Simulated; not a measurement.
**K: single points about a listed cell**

A set of self-consistent runs on K under random distortions, further strains and shifts, swapped elements, other functionals, to map its energy surface near the listed cell.

The COD entry's cell or inner coordinates are ideal or old and differ from later refinements, so a difference from it is no clean test against experiment.

Computed with an electronic-structure code (DFT PBE, scalar-relativistic, plane waves, PAW, unless a step's input says otherwise).

**1. The structure to begin with**

The structure is orthorhombic, space group Cmmm (No. 65). The conventional cell has a = 7.402 Å, b = 11.048 Å, c = 8.367 Å, α = 90.00°, β = 90.00°, γ = 90.00°. Around K (site symmetry 2) lie 6 K at 3.70 to 4.18 Å. K (site symmetry mmm) is surrounded by 8 K at 3.93 Å.

Structure file:

```cif
data_structure
_symmetry_space_group_name_H-M 'P 1'
_symmetry_Int_Tables_number 1
_cell_length_a 6.6492
_cell_length_b 6.6492
_cell_length_c 8.3670
_cell_angle_alpha 90.000
_cell_angle_beta 90.000
_cell_angle_gamma 112.357
_cell_volume 342.12
loop_
_atom_site_label
_atom_site_type_symbol
_atom_site_fract_x
_atom_site_fract_y
_atom_site_fract_z
_atom_site_occupancy
K1 K 0.50000 0.00000 0.25000 1
K2 K 0.00000 0.50000 0.75000 1
K3 K 0.00000 0.50000 0.25000 1
K4 K 0.50000 0.00000 0.75000 1
K5 K 0.00000 0.00000 0.00000 1
```

The structure comes from the Crystallography Open Database.

(A quick probe on a coarse mesh, which set the mesh and smearing, is not shown.)

**3. Reference: the cell as listed**

File input.yaml:

```yaml
crystal:
  lattice:
    - [3.701, -5.524, 0.0]
    - [3.701, 5.524, 0.0]
    - [0.0, 0.0, 8.367]
  atoms:
    - { symbol: K, position: [0.5, 0.0, 0.25] }
    - { symbol: K, position: [0.0, 0.5, 0.75] }
    - { symbol: K, position: [0.0, 0.5, 0.25] }
    - { symbol: K, position: [0.5, 0.0, 0.75] }
    - { symbol: K, position: [0.0, 0.0, 0.0] }
basis:
  ecutwfc: 420
kpoints:
  mp_grid: { grid: [6, 6, 4] }
hamiltonian:
  xc: pbe
scf:
  occupations: { method: gaussian, width: 0.1 }
output:
  forces: true
  stress: true
  eigenvalues: true
  populations: true
```

**4. A distortion of lower symmetry**

File input.yaml:

```yaml
crystal:
  lattice:
    - [3.5273702, -5.22408115, -0.0574749]
    - [3.61763236, 5.28455549, 0.04726014]
    - [-0.01154646, 0.07931916, 8.09155836]
  atoms:
    - { symbol: K, position: [0.4950816991, -0.0044100772, 0.2438629627] }
    - { symbol: K, position: [0.0011390048, 0.5211750089, 0.744531452] }
    - { symbol: K, position: [-0.0011390048, 0.4788249911, 0.255468548] }
    - { symbol: K, position: [0.5049183009, 0.0044100772, 0.7561370373] }
    - { symbol: K, position: [0.0, 0.0, 0.0] }
basis:
  ecutwfc: 420
kpoints:
  mp_grid: { grid: [6, 6, 4] }
hamiltonian:
  xc: pbe
scf:
  occupations: { method: gaussian, width: 0.1 }
output:
  forces: true
  stress: true
  eigenvalues: true
  populations: true
```

**5. Substitution of an element, cell strained: K → Na, first probe**

File input.yaml:

```yaml
crystal:
  lattice:
    - [3.2098651213, -4.8288302335, 0.0]
    - [3.2098651213, 4.8288302335, 0.0]
    - [0.0, 0.0, 7.3971415444]
  atoms:
    - { symbol: Na, position: [0.5, 0.0, 0.2299563645] }
    - { symbol: Na, position: [0.0, 0.5, 0.7700436355] }
    - { symbol: Na, position: [0.0, 0.5, 0.2299563645] }
    - { symbol: Na, position: [0.5, 0.0, 0.7700436355] }
    - { symbol: Na, position: [0.0, 0.0, 0.0] }
basis:
  ecutwfc: 420
kpoints:
  mp_grid: { grid: [4, 4, 4] }
hamiltonian:
  xc: pbe
scf:
  occupations: { method: gaussian, width: 0.1 }
output:
  forces: true
  stress: true
  eigenvalues: true
```

**6. Substitution of an element, cell strained: K → Na**

input.yaml, as its differences from that of step 5:

```diff
@@ -14,3 +14,3 @@
 kpoints:
-  mp_grid: { grid: [4, 4, 4] }
+  mp_grid: { grid: [8, 8, 6] }
 hamiltonian:
@@ -23 +23,2 @@
   eigenvalues: true
+  populations: true
```

**7. Another functional, on a distorted cell: r2SCAN**

File input.yaml:

```yaml
crystal:
  lattice:
    - [3.8575523, -5.7576652, 0.0]
    - [3.8575523, 5.7576652, 0.0]
    - [0.0, 0.0, 8.7209241]
  atoms:
    - { symbol: K, position: [0.5, 0.0, 0.25] }
    - { symbol: K, position: [0.0, 0.5, 0.75] }
    - { symbol: K, position: [0.0, 0.5, 0.25] }
    - { symbol: K, position: [0.5, 0.0, 0.75] }
    - { symbol: K, position: [0.0, 0.0, 0.0] }
basis:
  ecutwfc: 500
kpoints:
  mp_grid: { grid: [6, 6, 4] }
hamiltonian:
  xc: r2scan
scf:
  occupations: { method: gaussian, width: 0.1 }
output:
  forces: true
  stress: true
  eigenvalues: true
  populations: true
```

**8. A random distortion, cell strained**

File input.yaml:

```yaml
crystal:
  lattice:
    - [3.69136679, -5.43377548, -0.06471456]
    - [3.70197287, 5.4408814, 0.04576544]
    - [-0.02141952, 0.08367, 8.35436583]
  atoms:
    - { symbol: K, position: [0.5038404136, -0.0168909405, 0.2605521692] }
    - { symbol: K, position: [-0.0073746505, 0.5068342561, 0.7461515477] }
    - { symbol: K, position: [0.0124404742, 0.5085646596, 0.2520939405] }
    - { symbol: K, position: [0.4901403287, -0.0046985562, 0.7397549898] }
    - { symbol: K, position: [0.0009525289, 0.0061914862, 0.0014461575] }
basis:
  ecutwfc: 420
kpoints:
  mp_grid: { grid: [6, 6, 4] }
hamiltonian:
  xc: pbe
scf:
  occupations: { method: gaussian, width: 0.1 }
output:
  forces: true
  stress: true
  eigenvalues: true
```

(Steps that only read results are left out.)

What does the calculation give? Wanted: for each run, case; energy; pressure; largest force.

**Answer**, as computed:

```
step                                               case  energy (meV/atom)  pressure (GPa)  largest force (eV/Å)  gap on the mesh (eV)
                                            listed cell                  0             1.4                  0.24                  0.00
   4                     a distortion of lower symmetry              +85.3             2.3                  0.42                  0.00
   6  substitution of an element, cell strained: K → Na                n/a             0.6                  0.27                  0.00
   7    another functional, on a distorted cell: r2SCAN                n/a             0.8                  0.18                  0.00
   8                 a random distortion, cell strained               -0.9             1.4                  0.26                  0.00
```

Energies are counted from the listed cell, with the smearing taken to zero. Other atoms or functionals have another zero of energy (n/a). A gap of 0.00 means none on the mesh at this level.

What this shows: The listed cell carries 1.4 GPa and forces up to 0.24 eV/Å at this level, so it is not this functional's equilibrium. The lowest comparable point ties with the listed cell within 3 meV/atom. The costliest is step 4, at 85 meV/atom. Among the distorted cells of the listed formula and level the largest force, 0.42 eV/Å, comes in step 4, shared by 2 atoms. The distorted cells of the listed formula and level show no gap on the mesh.

Wall time of the runs with 5 atoms in the input: PBE single point (6 runs), 6.6 to 58 s each; r2SCAN single point, 72 s. They ran on one thread of Arm Neoverse V1 (where recorded). Each time covers all that its run computed. Some hosts were shared with other jobs. The program was a development build.
